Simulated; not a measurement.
# 64-atom supercell of rocksalt PbTe, part 3 of 3

PAW.

**4. r²SCAN single point**

Contents of in.yaml:

```yaml
crystal:
  lattice:
    - [12.889327, 0.000000, 0.000000]
    - [0.000000, 12.889327, 0.000000]
    - [0.000000, 0.000000, 12.889327]
  atoms:
    - { symbol: Te, position: [0.250000, 0.000000, 0.000000] }
    - { symbol: Te, position: [0.250000, 0.000000, 0.500000] }
    - { symbol: Te, position: [0.250000, 0.500000, 0.000000] }
    - { symbol: Te, position: [0.250000, 0.500000, 0.500000] }
    - { symbol: Te, position: [0.750000, 0.000000, 0.000000] }
    - { symbol: Te, position: [0.750000, 0.000000, 0.500000] }
    - { symbol: Te, position: [0.750000, 0.500000, 0.000000] }
    - { symbol: Te, position: [0.750000, 0.500000, 0.500000] }
    - { symbol: Te, position: [0.000000, 0.250000, 0.000000] }
    - { symbol: Te, position: [0.000000, 0.250000, 0.500000] }
    - { symbol: Te, position: [0.000000, 0.750000, 0.000000] }
    - { symbol: Te, position: [0.000000, 0.750000, 0.500000] }
    - { symbol: Te, position: [0.500000, 0.250000, 0.000000] }
    - { symbol: Te, position: [0.500000, 0.250000, 0.500000] }
    - { symbol: Te, position: [0.500000, 0.750000, 0.000000] }
    - { symbol: Te, position: [0.500000, 0.750000, 0.500000] }
    - { symbol: Te, position: [0.000000, 0.000000, 0.250000] }
    - { symbol: Te, position: [0.000000, 0.000000, 0.750000] }
    - { symbol: Te, position: [0.000000, 0.500000, 0.250000] }
    - { symbol: Te, position: [0.000000, 0.500000, 0.750000] }
    - { symbol: Te, position: [0.500000, 0.000000, 0.250000] }
    - { symbol: Te, position: [0.500000, 0.000000, 0.750000] }
    - { symbol: Te, position: [0.500000, 0.500000, 0.250000] }
    - { symbol: Te, position: [0.500000, 0.500000, 0.750000] }
    - { symbol: Te, position: [0.250000, 0.250000, 0.250000] }
    - { symbol: Te, position: [0.250000, 0.250000, 0.750000] }
    - { symbol: Te, position: [0.250000, 0.750000, 0.250000] }
    - { symbol: Te, position: [0.250000, 0.750000, 0.750000] }
    - { symbol: Te, position: [0.750000, 0.250000, 0.250000] }
    - { symbol: Te, position: [0.750000, 0.250000, 0.750000] }
    - { symbol: Te, position: [0.750000, 0.750000, 0.250000] }
    - { symbol: Te, position: [0.750000, 0.750000, 0.750000] }
    - { symbol: Pb, position: [0.000000, 0.000000, 0.000000] }
    - { symbol: Pb, position: [0.000000, 0.000000, 0.500000] }
    - { symbol: Pb, position: [0.000000, 0.500000, 0.000000] }
    - { symbol: Pb, position: [0.000000, 0.500000, 0.500000] }
    - { symbol: Pb, position: [0.500000, 0.000000, 0.000000] }
    - { symbol: Pb, position: [0.500000, 0.000000, 0.500000] }
    - { symbol: Pb, position: [0.500000, 0.500000, 0.000000] }
    - { symbol: Pb, position: [0.500000, 0.500000, 0.500000] }
    - { symbol: Pb, position: [0.250000, 0.250000, 0.000000] }
    - { symbol: Pb, position: [0.250000, 0.250000, 0.500000] }
    - { symbol: Pb, position: [0.250000, 0.750000, 0.000000] }
    - { symbol: Pb, position: [0.250000, 0.750000, 0.500000] }
    - { symbol: Pb, position: [0.750000, 0.250000, 0.000000] }
    - { symbol: Pb, position: [0.750000, 0.250000, 0.500000] }
    - { symbol: Pb, position: [0.750000, 0.750000, 0.000000] }
    - { symbol: Pb, position: [0.750000, 0.750000, 0.500000] }
    - { symbol: Pb, position: [0.250000, 0.000000, 0.250000] }
    - { symbol: Pb, position: [0.250000, 0.000000, 0.750000] }
    - { symbol: Pb, position: [0.250000, 0.500000, 0.250000] }
    - { symbol: Pb, position: [0.250000, 0.500000, 0.750000] }
    - { symbol: Pb, position: [0.750000, 0.000000, 0.250000] }
    - { symbol: Pb, position: [0.750000, 0.000000, 0.750000] }
    - { symbol: Pb, position: [0.750000, 0.500000, 0.250000] }
    - { symbol: Pb, position: [0.750000, 0.500000, 0.750000] }
    - { symbol: Pb, position: [0.000000, 0.250000, 0.250000] }
    - { symbol: Pb, position: [0.000000, 0.250000, 0.750000] }
    - { symbol: Pb, position: [0.000000, 0.750000, 0.250000] }
    - { symbol: Pb, position: [0.000000, 0.750000, 0.750000] }
    - { symbol: Pb, position: [0.500000, 0.250000, 0.250000] }
    - { symbol: Pb, position: [0.500000, 0.250000, 0.750000] }
    - { symbol: Pb, position: [0.500000, 0.750000, 0.250000] }
    - { symbol: Pb, position: [0.500000, 0.750000, 0.750000] }
kpoints:
  mp_grid: { grid: [1, 1, 1] }
hamiltonian:
  xc: r2scan
scf:
  occupations: { method: fermi_dirac, width: 0.01 }
output:
  forces: true
  eigenvalues: true
  populations: true
  eigenstates: { kpoints: [[0, 0, 0]], e_range: [-6.0, 6.0], localisation: true }
```

Command:

```console
dft run in.yaml --threads 11 --pin off --max-ram 161500MiB --runs-dir r --events-out ev --progress --plain --backend cuda --devices 0, --max-vram 75GiB
```

Standard output:

```text
Pseudopotentials: kind: paw
Functional definition: r2SCAN
  parameter k0 = 0.174
  parameter k1 = 0.065
  parameter a1 = 4.9479
  exchange = r2scan_x(k0 = k0, k1 = k1, a1 = a1)
  correlation = r2scan_c
Crystal: 64 atoms, lattice volume = 2141.365 Å³
Basis set: ecut = 500 eV, 54435 PW (Γ), exchange–correlation on 384×384×384 points (64 copies of the dense FFT grid, shifted against one another)
Bands: 576, of which v1, the nominal top of the filled ones, is band 480 counted from 1 (479 counted from 0)
Symmetry: 1536 space group operations
Space group: Fm-3m (ITA 225), of the structure as read, at distance tolerance 1.3e-4 Å
k-points: 1
Non-local potential: Te, projectors of the file, l = 0: 2, l = 1: 2, l = 2: 2, l = 3: 2
Non-local potential: Pb, projectors of the file, l = 0: 2, l = 1: 2, l = 2: 2, l = 3: 2
PAW form: soft (Blöchl's): semilocal exchange-correlation on the pseudo side does not see the compensation charge
PAW frozen core: Te, regenerated for the run's functional (the file was generated under x = pbe(κ = 0.804, μ = 0.2195149727645171), c = pbe(β = 0.06672455060314922))
PAW frozen core: Pb, regenerated for the run's functional (the file was generated under x = pbe(κ = 0.804, μ = 0.2195149727645171), c = pbe(β = 0.06672455060314922))
PAW one-centre angular grid: Te, 590 points (default); XC on 160 Gauss nodes
PAW one-centre angular grid: Pb, 590 points (default); XC on 160 Gauss nodes
Initial density: superposition of atomic densities (neutral atoms: chi_scale 0, normalization atom), corrected by the library's trained network
Initial wavefunctions: pseudopotential atomic-orbital guess
Functional: x = r2scan, c = r2scan; τ floored in thin density (d = 2e-4 eV/Å³)
SCF iter   1: F=—  HF=-605314.446591 eV  |F-HF|=—  |Δ(HF+E_count)|=         —  Δρ=7.06e-3  dr2=1.54e0  dr2_τ=6.59e-2  ethr=1.77e-3  ⟨swp⟩=6.0  Hψ=2285  notcnv=0  defer=22
preconditioner: auto → Resta (q_TF=auto, 2.387 Å⁻¹)  ε∞=2.9  [insulator: Δε(μ)=0.981 eV  Ē_g=14.661 eV  σ=0.010 eV  W_gap=1.00  n_scr=460 (ndim 8)  ℏωp=20.3 eV  f_vac=0.013  D(μ)=0.00/eV (n_scr^D=0)  ε∞_Penn≈2.9]
SCF iter   2: F=—  HF=-605314.633031 eV  |F-HF|=—  |Δ(HF+E_count)|=   1.86e-1  Δρ=3.75e-3  dr2=4.47e-1  dr2_τ=7.68e-3  ethr=1.60e-4  ⟨swp⟩=2.0  Hψ=769  notcnv=0  defer=92
SCF iter   3: F=—  HF=-605314.640543 eV  |F-HF|=—  |Δ(HF+E_count)|=   7.51e-3  Δρ=6.98e-4  dr2=6.60e-3  dr2_τ=6.84e-4  ethr=4.66e-5  ⟨swp⟩=4.0  Hψ=812  notcnv=0  defer=92
SCF iter   4: F=—  HF=-605314.649189 eV  |F-HF|=—  |Δ(HF+E_count)|=   8.65e-3  Δρ=2.23e-4  dr2=9.48e-4  dr2_τ=2.15e-5  ethr=6.87e-7  ⟨swp⟩=3.0  Hψ=1031  notcnv=0  defer=92
SCF iter   5: F=—  HF=-605314.640847 eV  |F-HF|=—  |Δ(HF+E_count)|=   8.34e-3  Δρ=5.44e-5  dr2=1.02e-4  dr2_τ=2.35e-6  ethr=9.88e-8  ⟨swp⟩=3.0  Hψ=964  notcnv=0  defer=92
SCF iter   6: F=—  HF=-605314.645940 eV  |F-HF|=—  |Δ(HF+E_count)|=   5.09e-3  Δρ=1.41e-5  dr2=2.92e-6  dr2_τ=1.17e-7  ethr=1.06e-8  ⟨swp⟩=2.0  Hψ=757  notcnv=0  defer=92
SCF iter   7: F=—  HF=-605314.645943 eV  |F-HF|=—  |Δ(HF+E_count)|=   3.02e-6  Δρ=2.31e-6  dr2=1.22e-7  dr2_τ=6.36e-9  ethr=3.04e-10  ⟨swp⟩=2.0  Hψ=804  notcnv=0  defer=92
SCF iter   8: F=-605314.645943 eV  HF=-605314.645943 eV  |F-HF|=2.33e-10  |Δ(HF+E_count)|=   3.85e-8  Δρ=3.23e-7  dr2=1.75e-9  dr2_τ=3.99e-11  ethr=1.04e-11  ⟨swp⟩=19.0  Hψ=3816  notcnv=0
SCF 1 converged in 8 iterations: F = -605314.645943 eV  dr2 = 1.75e-9
NSCF: frozen V_eff on 1 k-points
SCF converged after 8 iterations
Free energy (F): -605314.645943 eV
Harris-Foulkes:  -605314.645943 eV  (|F-HF|=2.33e-10)
Internal energy: -605314.645943 eV  (E = F + TS)
E sigma→0 (E₀):  -605314.645943 eV
Fermi energy:    9.239630 eV
--- Per-component energies (eV) ---
  E_band       = -10640.770160
  E_kinetic    = 14988.087648
  E_local      = -76054.433884  (includes V_loc(G=0)·N_el)
  E_nonlocal   = 1308.794475
  E_hartree    = 40106.502917
  E_xc         = -10387.092996
  E_vxc        = -8248.790150  (∫ρ·V_xc dr)
  E_paw        = -483777.517340  (= ΣΔE_a)
  E_vpaw       = -23397.786840  (= ΣTr[D̂ρ^β])
  E_aug_tail   = -0.000638  (compensation charges beyond the density's cutoff)
  E_vtau       = 550.357182  (kinetic-family band-sum trace: ∫τ·v_τ [+ j·A + Jᵃ·Aᵃ] dr)
  E_ewald      = -91538.997577
  E_core_change = 40.011452  (= ΣΔE_core)
  E_smearing   = -0.000000  (= −TS)
  E_closure    = -0.000000  (closes the sum)
  Σ components = -605314.645943   (vs F -605314.645943, Δ=0.00e0)
--- Forces (eV/Å), atoms counted from 1 ---
  atom   1  Te    -0.00000000    -0.00000000     0.00000000
  atom   2  Te    -0.00000000    -0.00000000     0.00000000
  atom   3  Te    -0.00000000    -0.00000000     0.00000000
  atom   4  Te    -0.00000000    -0.00000000    -0.00000000
  atom   5  Te    -0.00000000    -0.00000000     0.00000000
  atom   6  Te    -0.00000000    -0.00000000     0.00000000
  atom   7  Te    -0.00000000    -0.00000000     0.00000000
  atom   8  Te    -0.00000000    -0.00000000    -0.00000000
  atom   9  Te    -0.00000000     0.00000000     0.00000000
  atom  10  Te    -0.00000000     0.00000000    -0.00000000
  atom  11  Te    -0.00000000     0.00000000    -0.00000000
  atom  12  Te    -0.00000000     0.00000000    -0.00000000
  atom  13  Te     0.00000000     0.00000000     0.00000000
  atom  14  Te     0.00000000     0.00000000     0.00000000
  atom  15  Te    -0.00000000     0.00000000    -0.00000000
  atom  16  Te    -0.00000000     0.00000000    -0.00000000
  atom  17  Te    -0.00000000     0.00000000    -0.00000000
  atom  18  Te    -0.00000000     0.00000000     0.00000000
  atom  19  Te    -0.00000000     0.00000000    -0.00000000
  atom  20  Te    -0.00000000     0.00000000    -0.00000000
  atom  21  Te    -0.00000000    -0.00000000     0.00000000
  atom  22  Te    -0.00000000    -0.00000000     0.00000000
  atom  23  Te    -0.00000000     0.00000000    -0.00000000
  atom  24  Te    -0.00000000     0.00000000    -0.00000000
  atom  25  Te    -0.00000000    -0.00000000     0.00000000
  atom  26  Te     0.00000000    -0.00000000     0.00000000
  atom  27  Te    -0.00000000     0.00000000    -0.00000000
  atom  28  Te    -0.00000000     0.00000000     0.00000000
  atom  29  Te    -0.00000000    -0.00000000     0.00000000
  atom  30  Te    -0.00000000    -0.00000000     0.00000000
  atom  31  Te    -0.00000000    -0.00000000    -0.00000000
  atom  32  Te    -0.00000000    -0.00000000     0.00000000
  atom  33  Pb    -0.00000000     0.00000000     0.00000000
  atom  34  Pb    -0.00000000    -0.00000000    -0.00000000
  atom  35  Pb    -0.00000000     0.00000000     0.00000000
  atom  36  Pb    -0.00000000    -0.00000000    -0.00000000
  atom  37  Pb    -0.00000000    -0.00000000     0.00000000
  atom  38  Pb    -0.00000000    -0.00000000     0.00000000
  atom  39  Pb    -0.00000000    -0.00000000    -0.00000000
  atom  40  Pb    -0.00000000    -0.00000000     0.00000000
  atom  41  Pb    -0.00000000     0.00000000     0.00000000
  atom  42  Pb    -0.00000000    -0.00000000     0.00000000
  atom  43  Pb    -0.00000000     0.00000000     0.00000000
  atom  44  Pb    -0.00000000    -0.00000000     0.00000000
  atom  45  Pb    -0.00000000    -0.00000000     0.00000000
  atom  46  Pb    -0.00000000    -0.00000000     0.00000000
  atom  47  Pb    -0.00000000    -0.00000000     0.00000000
  atom  48  Pb    -0.00000000    -0.00000000     0.00000000
  atom  49  Pb    -0.00000000    -0.00000000    -0.00000000
  atom  50  Pb    -0.00000000    -0.00000000     0.00000000
  atom  51  Pb    -0.00000000    -0.00000000     0.00000000
  atom  52  Pb    -0.00000000    -0.00000000    -0.00000000
  atom  53  Pb    -0.00000000    -0.00000000     0.00000000
  atom  54  Pb    -0.00000000    -0.00000000     0.00000000
  atom  55  Pb    -0.00000000    -0.00000000     0.00000000
  atom  56  Pb    -0.00000000    -0.00000000    -0.00000000
  atom  57  Pb    -0.00000000     0.00000000    -0.00000000
  atom  58  Pb    -0.00000000     0.00000000     0.00000000
  atom  59  Pb    -0.00000000     0.00000000    -0.00000000
  atom  60  Pb    -0.00000000     0.00000000    -0.00000000
  atom  61  Pb    -0.00000000     0.00000000     0.00000000
  atom  62  Pb    -0.00000000     0.00000000    -0.00000000
  atom  63  Pb    -0.00000000    -0.00000000     0.00000000
  atom  64  Pb    -0.00000000    -0.00000000     0.00000000
  max |Σ_I F_I| component: 1.70e-22 eV/Å
--- Band table (eV) ---
  k-point 0: bands = [... 468 lower levels ..., "8.0940", "8.0940", "8.3219", "8.3219", "8.3219", "8.3219", "8.3219", "8.3219", "8.7398", "8.7398", "8.7398", "8.7398", "9.7394", "9.7394", "9.7394", "9.7394", "10.1089", "10.1089", "10.1089", "10.1089", "10.1089", "10.1089", "10.1089", "10.1089", ... 84 higher levels ...]
--- Löwdin populations: 64 sites ---
  site symbol       q [e]
     0     Te     16.3299
     1     Te     16.3299
     2     Te     16.3299
     3     Te     16.3299
     4     Te     16.3299
     5     Te     16.3299
     6     Te     16.3299
     7     Te     16.3299
     8     Te     16.3299
     9     Te     16.3299
    10     Te     16.3299
    11     Te     16.3299
    12     Te     16.3299
    13     Te     16.3299
    14     Te     16.3299
    15     Te     16.3299
    16     Te     16.3299
    17     Te     16.3299
    18     Te     16.3299
    19     Te     16.3299
    20     Te     16.3299
    21     Te     16.3299
    22     Te     16.3299
    23     Te     16.3299
    24     Te     16.3299
    25     Te     16.3299
    26     Te     16.3299
    27     Te     16.3299
    28     Te     16.3299
    29     Te     16.3299
    30     Te     16.3299
    31     Te     16.3299
    32     Pb     13.6041
    33     Pb     13.6041
    34     Pb     13.6041
    35     Pb     13.6041
    36     Pb     13.6041
    37     Pb     13.6041
    38     Pb     13.6041
    39     Pb     13.6041
    40     Pb     13.6041
    41     Pb     13.6041
    42     Pb     13.6041
    43     Pb     13.6041
    44     Pb     13.6041
    45     Pb     13.6041
    46     Pb     13.6041
    47     Pb     13.6041
    48     Pb     13.6041
    49     Pb     13.6041
    50     Pb     13.6041
    51     Pb     13.6041
    52     Pb     13.6041
    53     Pb     13.6041
    54     Pb     13.6041
    55     Pb     13.6041
    56     Pb     13.6041
    57     Pb     13.6041
    58     Pb     13.6041
    59     Pb     13.6041
    60     Pb     13.6041
    61     Pb     13.6041
    62     Pb     13.6041
    63     Pb     13.6041
  spilling = 0.002200 (of n_electrons = 960.000000)
```

Run time: 6.7 s. Hardware: 1 × NVIDIA H100 80GB HBM3 with 11 threads of AMD EPYC 7R13, shared host; peak host memory 4.6 GiB.

At the Γ point alone the filled levels end at 8.740 eV and the empty ones begin at 9.739 eV, a spacing of 1.00 eV.

Frontier states and how far they spread:

```tsv
level (eV)	spin	filling	atoms sharing it	main element	its share	largest atom
0.00	both	2.00	40.2	Te	0.67	–
0.00	both	2.00	41.4	Te	0.67	–
0.00	both	2.00	48.9	Te	0.67	–
0.00	both	2.00	49.7	Te	0.67	–
1.00	both	0.00	51.5	Pb	0.63	–
1.00	both	0.00	55.5	Pb	0.63	–
1.00	both	0.00	55.9	Pb	0.63	–
1.00	both	0.00	57.4	Pb	0.63	–
```

The forces are under 0.005 eV/Å at this level too; no stress was asked, so this says nothing of the cell.

**5. What came out**

What follows sums up all 3 parts. Changes of volume or cell count from the first structure of part 1.

```
             level         time   k points  top filled to lowest empty (eV)  energy (eV/atom)  pressure (GPa)
PBEsol, relaxation    9 s (GPU)  (¼, ¼, ¼)                             1.28        -9328.5981            0.00
             HSE06   54 s (GPU)          Γ                             1.15        -9447.3504               -
            r²SCAN  6.7 s (GPU)          Γ                             1.00        -9458.0413               -
```

```
     quantity                                                                         value
   relaxation                                              4 recorded steps, 0.00 eV gained
largest shift                                                                        0.00 Å
 relaxed cell  a = 12.889 Å, b = 12.889 Å, c = 12.889 Å, α = 90.00°, β = 90.00°, γ = 90.00°
```

**In words.** Relaxation gains 0.00 eV and leaves the fractional positions as they were, while the volume changes by +0.2 %. At the same k points, r²SCAN gives a spacing 0.15 eV smaller than the 1.15 eV of HSE06. Rows on different k points differ by sampling as well as by level. The price of HSE06 is about 8.1 times the time of r²SCAN here. Spin–orbit coupling is left out, which matters for the band edges of the heavier elements here. With one k point the spacing samples only the states that fold onto it, so it can exceed the gap over the zone.
